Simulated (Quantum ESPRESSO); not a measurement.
Runs of Quantum ESPRESSO 7.5 on MoSe. It takes space group Pm-3m (No. 221, cubic). The conventional cell has a = 3.500 Å, b = 3.500 Å, c = 3.500 Å, α = 90.00°, β = 90.00°, γ = 90.00°. Mo (site symmetry m-3m) is surrounded by 8 Se at 3.03 Å. Se (site symmetry m-3m) has 8 Mo at 3.03 Å as nearest neighbours. The cell was built by a generator and needn't be a form met in nature.

```csv
task,level,U,k mesh,mixing beta,start of the occupations,hubbard projectors,q mesh,mesh quality,gap on the mesh (eV),pressure (GPa)
phonons,PBEsol,-,"2 × 2 × 2, shifted",0.5,-,-,-,coarse,-,-34.8
phonons,PBEsol,-,"6 × 6 × 6, shifted",0.5,-,-,-,coarse,none,-31.0
Hubbard U by linear response,PBEsol+U,Mo d U = 6.0 eV,4 × 4 × 4,0.3,default,ortho-atomic,2 × 2 × 2,coarse,(a),-9.8
phonons,PBEsol,-,"4 × 4 × 4, shifted",0.5,-,-,-,coarse,none,-30.1
phonons,PBEsol,-,"8 × 8 × 8, shifted",0.5,-,-,-,not flagged,none,-30.8
```

Alike in all rows: potentials or basis GBRV 1.5 PBEsol; no spin polarisation; cell as given; cutoff (eV) 612; smearing fermi-dirac 0.05 eV.

Estimate the missing entries.

(a) 0.89.

Caveats: some runs use coarse meshes; some modes are imaginary (some runs); the cell is more than 3 GPa from zero pressure, which shifts response properties (some runs); the pressure on the cell as given is tens of GPa (some runs); the mesh is thin for the phonons of a metal (some runs).

A k mesh can miss the band edges, and the runs leave out spin-orbit coupling on Mo, Se.

A gap of «none» marks a metal or a gap under the smearing width.

Timing: 5 timed runs behind this needed 51 s to 3.1 min of wall time each (median 1.9 min), on one thread of Arm Neoverse V1. The hosts were shared with other jobs, which can slow a run.
